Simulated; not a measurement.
# AsS2: which structure is lowest, part 2 of 4

2 trial structures of AsS2 are relaxed, then compared.

DFT PBE, scalar-relativistic, plane waves, PAW. The steps go on from the part before.

## (5) Second relaxation, mesh chosen anew (candidate A)

input.yaml

```yaml
crystal:
  lattice:
    - [1.7376407767, 1.0032273702, 6.4554466287]
    - [-1.7376407767, 1.0032273702, 6.4554466287]
    - [0.0, -2.0064547403, 6.4554466287]
  atoms:
    - { symbol: As, position: [0.0, 0.0, 0.0] }
    - { symbol: S, position: [0.742161138, 0.742161138, 0.742161138] }
    - { symbol: S, position: [0.257838862, 0.257838862, 0.257838862] }
basis:
  ecutwfc: 420
kpoints:
  mp_grid: { grid: [18, 18, 18] }
hamiltonian:
  xc: pbe
scf:
  occupations: { method: gaussian, width: 0.1 }
output:
  forces: true
  stress: true
  eigenvalues: true
relax:
  adjacent_minimum: "off"
  f_tol: 0.01
  max_steps: 80
  cell: { stress_tol: 0.05 }
```

Command:

```console
$ dft run input.yaml --threads 1 --pin off --max-ram 2560MiB --backend cpu --events-out ev --progress --plain --runs-dir out
```

What it wrote:

```text
Warning: RAYON_NUM_THREADS=1 ignored (pool sized by the plan → 1); use --threads N
basis.fft_grid_basis auto: the FFT boxes are laid along the combinations [[1, 0, -1], [0, 1, -1], [0, 0, 1]] of the cell's own vectors, 3.475, 3.475 and 6.760 Å long. The dense box has 24×24×48 points. Along the cell's own vectors, as sized, it would have 48×48×48, 4.00 times as many. Of the 12 symmetry operations that the crystal satisfies within crystal.symmetry.tolerance (time reversal apart; of a slab, those that keep its plane) the dense box along the cell's own vectors carries 12, and the one as laid loses 8 of those. basis.fft_grid_basis: typed keeps the cell's own vectors: state it where this run's energies or levels are differenced outside the engine with another run's, or held beside a run that keeps those vectors.
Engine: dft, x86_64-unknown-linux-gnu
Pseudopotentials: kind: paw
Pseudopotential: As, paw, valence charge 15, recommended cutoff 420 eV (normal), As.paw
Pseudopotential: S, paw, valence charge 6, recommended cutoff 420 eV (normal), S.paw
Functional definition: PBE
  parameter kappa = 0.804
  parameter beta = 0.06672455060314922
  exchange = pbe_x(kappa = kappa, mu = beta*pi^2/3)
  correlation = pbe_c(beta = beta)
Crystal: 3 atoms, lattice volume = 67.521 Å³
Basis set: ecut = 420 eV, 1311 PW (Γ), FFT grids on a1−a3, a2−a3, a3, exchange–correlation on 48×48×96 points (8 copies of the dense FFT grid, shifted against one another)
Bands: 18, of which v1, the nominal top of the filled ones, is band 14 counted from 1 (13 counted from 0)
Symmetry: 12 space group operations
Space group: R-3m (ITA 166), of the structure as read, at distance tolerance 4.1e-5 Å
k-points: 580 of 5832
Non-local potential: As, projectors of the file, l = 0: 2, l = 1: 2, l = 2: 3, l = 3: 1
Non-local potential: S, projectors of the file, l = 0: 2, l = 1: 2, l = 2: 2
PAW form: soft (Blöchl's): semilocal exchange-correlation on the pseudo side does not see the compensation charge
PAW one-centre angular grid: As, 590 points (default); XC on 64 Gauss nodes
PAW one-centre angular grid: S, 110 points (default); XC on 64 Gauss nodes
Initial density: superposition of atomic densities (neutral atoms: chi_scale 0, normalization atom), corrected by the library's trained network
Initial wavefunctions: pseudopotential atomic-orbital guess
Functional: x = pbe(κ = 0.804, μ = 0.2195149727645171), c = pbe(β = 0.06672455060314922)
SCF iter   1: F=—  HF=-6660.123797 eV  |F-HF|=—  |Δ(HF+E_count)|=         —  Δρ=2.03e-3  dr2=2.11e-3  ethr=1.77e-3  ⟨swp⟩=5.8  Hψ=53437  notcnv=0
preconditioner: auto → LDOS  [metal: Δε(μ)=0.000 eV  Ē_g=10.052 eV  σ=0.100 eV  W_gap=0.00  n_scr=16 (ndim 8)  ℏωp=18.6 eV  f_vac=0.095  D(μ)=1.68/eV (n_scr^D=10)  β→1.0]
SCF iter   2: F=—  HF=-6660.123978 eV  |F-HF|=—  |Δ(HF+E_count)|=   1.81e-4  Δρ=5.75e-4  dr2=2.85e-4  ethr=7.80e-6  ⟨swp⟩=2.0  Hψ=19889  notcnv=0
SCF iter   3: F=—  HF=-6660.123981 eV  |F-HF|=—  |Δ(HF+E_count)|=   2.57e-6  Δρ=2.69e-4  dr2=9.17e-5  ethr=1.06e-6  ⟨swp⟩=2.0  Hψ=15058  notcnv=0
SCF iter   4: F=—  HF=-6660.123976 eV  |F-HF|=—  |Δ(HF+E_count)|=   4.89e-6  Δρ=8.25e-5  dr2=7.67e-6  ethr=3.40e-7  ⟨swp⟩=2.1  Hψ=13406  notcnv=0
SCF iter   5: F=—  HF=-6660.123974 eV  |F-HF|=—  |Δ(HF+E_count)|=   1.88e-6  Δρ=2.43e-5  dr2=5.78e-7  ethr=2.84e-8  ⟨swp⟩=2.0  Hψ=18206  notcnv=0
SCF iter   6: F=-6660.123974 eV  HF=-6660.123974 eV  |F-HF|=1.73e-8  |Δ(HF+E_count)|=   3.20e-7  Δρ=5.18e-6  dr2=3.21e-8  ethr=3.70e-10  ⟨swp⟩=6.6  Hψ=52063  notcnv=0
SCF 1 converged in 6 iterations: F = -6660.123974 eV  dr2 = 3.21e-8
relax step   1: F+E_penalty+E_count = -6660.12397372 eV  Δ(F+E_penalty+E_count) = +0.000e0 eV  max|allowed force component| = 5.691e-3 eV/Å  Δτ_max = 0.0000 Å  P = -0.014 GPa  Ω = 67.521 Å³  (6 SCF iters, dr2 threshold 1.00e-7 eV, accepted)
Initial density: handed on by an earlier stage of this run
Initial wavefunctions: pseudopotential atomic-orbital guess (no wavefunctions were taken with the density)
iter 1 solved again at ethr=1.93e-7 eV; its pass at ethr=3.10e-3 eV (dr2=5.20e-5 eV) is discarded
SCF iter   1: F=—  HF=-6660.123957 eV  |F-HF|=—  |Δ(HF+E_count)|=         —  Δρ=5.47e-6  dr2=3.63e-8  ethr=1.93e-7  ⟨swp⟩=3.0  Hψ=82703  notcnv=0
preconditioner: auto → LDOS  [metal: Δε(μ)=0.001 eV  Ē_g=10.055 eV  σ=0.100 eV  W_gap=0.00  n_scr=16 (ndim 8)  ℏωp=18.6 eV  f_vac=0.098  D(μ)=1.68/eV (n_scr^D=10)  β→1.0]
SCF iter   2: F=—  HF=-6660.123974 eV  |F-HF|=—  |Δ(HF+E_count)|=   1.71e-5  Δρ=4.69e-6  dr2=2.81e-8  ethr=1.35e-10  ⟨swp⟩=2.4  Hψ=19122  notcnv=0
SCF iter   3: F=—  HF=-6660.123974 eV  |F-HF|=—  |Δ(HF+E_count)|=   1.04e-8  Δρ=7.96e-7  dr2=3.65e-10  ethr=1.04e-10  ⟨swp⟩=2.0  Hψ=18304  notcnv=0
SCF iter   4: F=—  HF=-6660.123974 eV  |F-HF|=—  |Δ(HF+E_count)|=  5.66e-10  Δρ=2.50e-7  dr2=1.01e-10  ethr=1.35e-12  ⟨swp⟩=2.0  Hψ=18326  notcnv=0
SCF iter   5: F=-6660.123974 eV  HF=-6660.123974 eV  |F-HF|=0.00e0  |Δ(HF+E_count)|=  2.36e-11  Δρ=7.86e-8  dr2=3.36e-12  ethr=1.00e-12  ⟨swp⟩=6.1  Hψ=47264  notcnv=0
SCF 2 converged in 5 iterations: F = -6660.123974 eV  dr2 = 3.36e-12
relax step   2: F+E_penalty+E_count = -6660.12397374 eV  Δ(F+E_penalty+E_count) = -1.843e-8 eV  max|allowed force component| = 5.678e-3 eV/Å  Δτ_max = 0.0000 Å  P = -0.014 GPa  Ω = 67.521 Å³  stress off target by 2.29e-2 GPa  SCF on the basis re-selected at this cell (its energy is not comparable with the rows above)  (5 SCF iters)
basis re-selected at this cell: Δ(F+E_penalty+E_count) = -1.843e-8 eV, ΔP = -0.000 GPa vs the last step (what re-selecting the basis moved, of the pressure what is left beyond the Pulay correction that the steps carried, after the strain that the cell walked since its last selection, with what the two solves' SCF thresholds leave and, on support functions, any second-order correction that the steps lacked; it is no measure of the basis error at this ecutwfc). This SCF's stress stands 2.29e-2 GPa from its target on what of the cell is left free (relax.cell.stress_tol is 5.00e-2 GPa) and its largest allowed force component is 5.68e-3 eV/Å (relax.f_tol is 1.00e-2 eV/Å): within both
SCF converged after 5 iterations
Free energy (F): -6660.123974 eV
Harris-Foulkes:  -6660.123974 eV  (|F-HF|=0.00e0)
Internal energy: -6660.115565 eV  (E = F + TS)
E sigma→0 (E₀):  -6660.119769 eV
Entropy (-TS):   -0.008409 eV (-2.803 meV/atom)
Fermi energy:    6.098338 eV
--- Per-component energies (eV) ---
  E_band       = -306.489629
  E_kinetic    = 312.890090
  E_local      = -3018.051729  (includes V_loc(G=0)·N_el)
  E_nonlocal   = -611.553441
  E_hartree    = 1520.629060
  E_xc         = -271.848255
  E_vxc        = -252.012854  (∫ρ·V_xc dr)
  E_paw        = -3036.318447  (= ΣΔE_a)
  E_vpaw       = 220.980105  (= ΣTr[D̂ρ^β])
  E_aug_tail   = 0.000013  (compensation charges beyond the density's cutoff)
  E_ewald      = -1555.862855
  E_smearing   = -0.008409  (= −TS)
  E_closure    = 0.000000  (closes the sum)
  Σ components = -6660.123974   (vs F -6660.123974, Δ=0.00e0)
--- Forces (eV/Å), atoms counted from 1 ---
  atom   1  As    -0.00000000    -0.00000000     0.00000000
  atom   2  S      0.00000000    -0.00000000    -0.00567768
  atom   3  S     -0.00000000     0.00000000     0.00567768
  max |Σ_I F_I| component: 5.78e-19 eV/Å
--- Stress (GPa, compression-positive) ---
       -0.022873       0.000000      -0.000000
        0.000000      -0.022873       0.000000
       -0.000000       0.000000       0.003836
  P = ⅓ Tr σ = -0.0140 GPa (-0.140 kbar)
--- Band table (eV; the first three rows and the last of 580) ---
  k-point 0: bands = ["-30.4635", "-30.4580", "-30.4580", "-30.4554", "-30.4554", "-9.8086", "-6.9776", "-2.0265", "4.2626", "4.2626", "4.2710", "5.0413", "5.0413", "5.5513", "8.2526", "8.7130", "8.7130", "12.6510"]
  k-point 1: bands = ["-30.4634", "-30.4581", "-30.4580", "-30.4554", "-30.4552", "-9.7662", "-6.9508", "-2.0374", "3.7567", "4.1181", "4.2438", "4.8458", "5.0970", "5.9509", "8.4511", "8.7000", "8.7863", "12.7549"]
  k-point 2: bands = ["-30.4631", "-30.4585", "-30.4580", "-30.4554", "-30.4546", "-9.6392", "-6.8724", "-2.0829", "2.9191", "3.8025", "4.0294", "4.5016", "5.1625", "6.4884", "8.4414", "8.9897", "9.1696", "12.9687"]
  k-point 579: bands = ["-30.4635", "-30.4580", "-30.4580", "-30.4554", "-30.4554", "-9.7769", "-7.1015", "-1.6509", "3.1979", "4.2377", "4.2377", "5.0744", "5.0744", "6.3538", "8.1393", "8.7091", "8.7091", "13.8360"]
--- Relaxed structure (1 steps of the walk, 1 accepted, 1 SCFs on fresh bases) ---
  F+E_penalty+E_count = -6660.12397374 eV   max|allowed force component| = 5.678e-3 eV/Å   (the final SCF, on the basis selected at the relaxed cell)
  cell:  # Å, volume = 67.5207 Å³
    - [1.7376407766861885, 1.0032273701913073, 6.45544662869741]
    - [-1.7376407766861885, 1.0032273701913073, 6.45544662869741]
    - [0.0, -2.006454740332615, 6.455446628705181]
  atoms:
    - { symbol: As, position: [0.0, 0.0, 0.0] }
    - { symbol: S, position: [0.7421611380000002, 0.7421611380000002, 0.7421611380000002] }
    - { symbol: S, position: [0.257838862, 0.257838862, 0.25783886200000006] }
```

It took 38 s on 1 thread of Intel Xeon 6975P-C (Granite Rapids), shared host; peak memory 0.89 GiB.

The steps of the relaxation:

| step | energy from step 1 (eV/cell) | largest force component (eV/Å) | pressure (GPa) | volume (Å³) |
| --- | --- | --- | --- | --- |
| 1 | 0.0000 | 0.0057 | -0.01 | 67.52 |
| 2 | 0.0000 | 0.0057 | -0.01 | 67.52 |

Step 1 is the start. Step 2 repeats the geometry before it on a plane-wave basis chosen anew for that cell, so its energy need not be comparable with the rows above.

Lengths and angles in the start's conventional setting:

|  | before | after | change |
| --- | --- | --- | --- |
| a (Å) | 3.475 | 3.475 | 0.0 % |
| b (Å) | 3.475 | 3.475 | 0.0 % |
| c (Å) | 19.366 | 19.366 | 0.0 % |
| volume (Å³/atom) | 22.51 | 22.51 | 0.0 % |
| shortest distance (Å) | 2.483 | 2.483 | 0.0 % |
| space group (0.01 Å) | R-3m | R-3m | same |

Forces and stress were held to the start's 12 operations: a distortion of lower symmetry was not tested.

## (6) Changing settings: ecutrho_ratio 6, dispersion d3bjatm

input.yaml, as its differences from that of step 5:

```diff
@@ -11,2 +11,3 @@
   ecutwfc: 420
+  ecutrho_ratio: 6
 kpoints:
@@ -15,2 +16,3 @@
   xc: pbe
+  dispersion: d3bjatm
 scf:
@@ -19,8 +21,3 @@
   forces: true
+  eigenvalues: true
   stress: true
-  eigenvalues: true
-relax:
-  adjacent_minimum: "off"
-  f_tol: 0.01
-  max_steps: 80
-  cell: { stress_tol: 0.05 }
```

Command:

```console
$ dft run input.yaml --threads 1 --pin off --max-ram 2560MiB --backend cpu --events-out ev --progress --plain --runs-dir out
```

What it wrote, cut to the lines that bear on the results:

```text
Warning: RAYON_NUM_THREADS=1 ignored (pool sized by the plan → 1); use --threads N
[...]
[... 4 set-up lines as earlier in the session ...]
[...]
Crystal: 3 atoms, lattice volume = 67.521 Å³
[...]
  atom   3  S     -0.00000000     0.00000000     0.01789534
[...]
--- Stress (GPa, compression-positive) ---
       -2.104498       0.000000      -0.000000
        0.000000      -2.104498       0.000000
       -0.000000       0.000000      -1.776633
  P = ⅓ Tr σ = -1.9952 GPa (-19.952 kbar)
--- Band table (eV; the first three rows and the last of 580) ---
  k-point 0: bands = ["-30.4636", "-30.4581", "-30.4581", "-30.4555", "-30.4555", "-9.8086", "-6.9776", "-2.0265", "4.2627", "4.2627", "4.2710", "5.0413", "5.0413", "5.5514", "8.2527", "8.7131", "8.7131", "12.6509"]
[...]
```

Wall time 15 s (1 thread of Intel Xeon 6975P-C (Granite Rapids), shared host); peak memory 0.85 GiB.

```tsv
run	ending	energy change	pressure (GPa)	gap (eV)	force (eV/Å)	cycles	time
step 5	converged	0	0.0	0.00	0.01	-	38 s
variant	converged	-296.4 meV/atom (offset of the dispersion model)	-2.0	0.00	0.02	6	15 s
```

Changing the numerical grids and dispersion term moves the energy by -296.4 meV/atom, and the pressure goes from 0.0 to -2.0 GPa.

## (7) Candidate B: Ti2Pd type (I4/mmm, No. 139)

It takes space group I4/mmm (No. 139, tetragonal). The conventional cell has a = 3.485 Å, b = 3.485 Å, c = 11.340 Å, α = 90.00°, β = 90.00°, γ = 90.00°. As (site symmetry 4/mmm) is surrounded by 8 S at 3.06 Å and 4 As at 3.49 Å. S (site symmetry 4mm) has 4 As at 3.06 Å and 9 S at 3.20 to 3.63 Å as nearest neighbours.

```
As S
1.0
    -1.74258    1.74258    5.66986
     1.74258   -1.74258    5.66986
     1.74258    1.74258   -5.66986
As S
1 2
Direct
  0.00000 0.00000 0.00000
  0.34000 0.34000 0.00000
  0.66000 0.66000 0.00000
```

## (8) Quick check of gap, pressure and forces (candidate B)

input.yaml

```yaml
crystal:
  lattice:
    - [-1.7425776214, 1.7425776214, 5.6698625907]
    - [1.7425776214, -1.7425776214, 5.6698625907]
    - [1.7425776214, 1.7425776214, -5.6698625907]
  atoms:
    - { symbol: As, position: [0.0, 0.0, 0.0] }
    - { symbol: S, position: [0.34, 0.34, 0.0] }
    - { symbol: S, position: [0.66, 0.66, 0.0] }
basis:
  ecutwfc: 420
kpoints:
  mp_grid: { grid: [8, 8, 8] }
hamiltonian:
  xc: pbe
scf:
  occupations: { method: gaussian, width: 0.1 }
  lower_state_search: "off"
output:
  forces: true
  stress: true
  eigenvalues: true
```

Command:

```console
$ dft run input.yaml --threads 1 --pin off --max-ram 2560MiB --backend cpu --events-out ev --progress --plain --runs-dir out
```

What it wrote, cut to the lines that bear on the results:

```text
Warning: RAYON_NUM_THREADS=1 ignored (pool sized by the plan → 1); use --threads N
[...]
[... 4 set-up lines as earlier in the session ...]
[...]
Crystal: 3 atoms, lattice volume = 68.868 Å³
[...]
  atom   3  S      0.00000000     0.00000000    -1.29327267
[...]
--- Stress (GPa, compression-positive) ---
      -10.782005      -0.000000       0.000000
       -0.000000     -10.782005      -0.000000
        0.000000       0.000000     -15.876375
  P = ⅓ Tr σ = -12.4801 GPa (-124.801 kbar)
--- Band table (eV; the first three rows and the last of 59) ---
  k-point 0: bands = ["-30.9432", "-30.9419", "-30.9360", "-30.9360", "-30.9321", "-7.8318", "-5.5231", "-4.1066", "3.5538", "3.9402", "4.8739", "4.8739", "4.8944", "4.8944", "8.2901", "8.7430", "8.7430", "12.0998"]
[...]
```

It took 1.8 s on 1 thread of Intel Xeon 6975P-C (Granite Rapids), shared host; peak memory 0.41 GiB.

Read-out: pressure -12.5 GPa, largest force 1.29 eV/Å, gap on this mesh none (metal). With stress or forces this large, a rough relaxation on a coarse mesh goes ahead of the careful one.

[end of part 2 of 4]
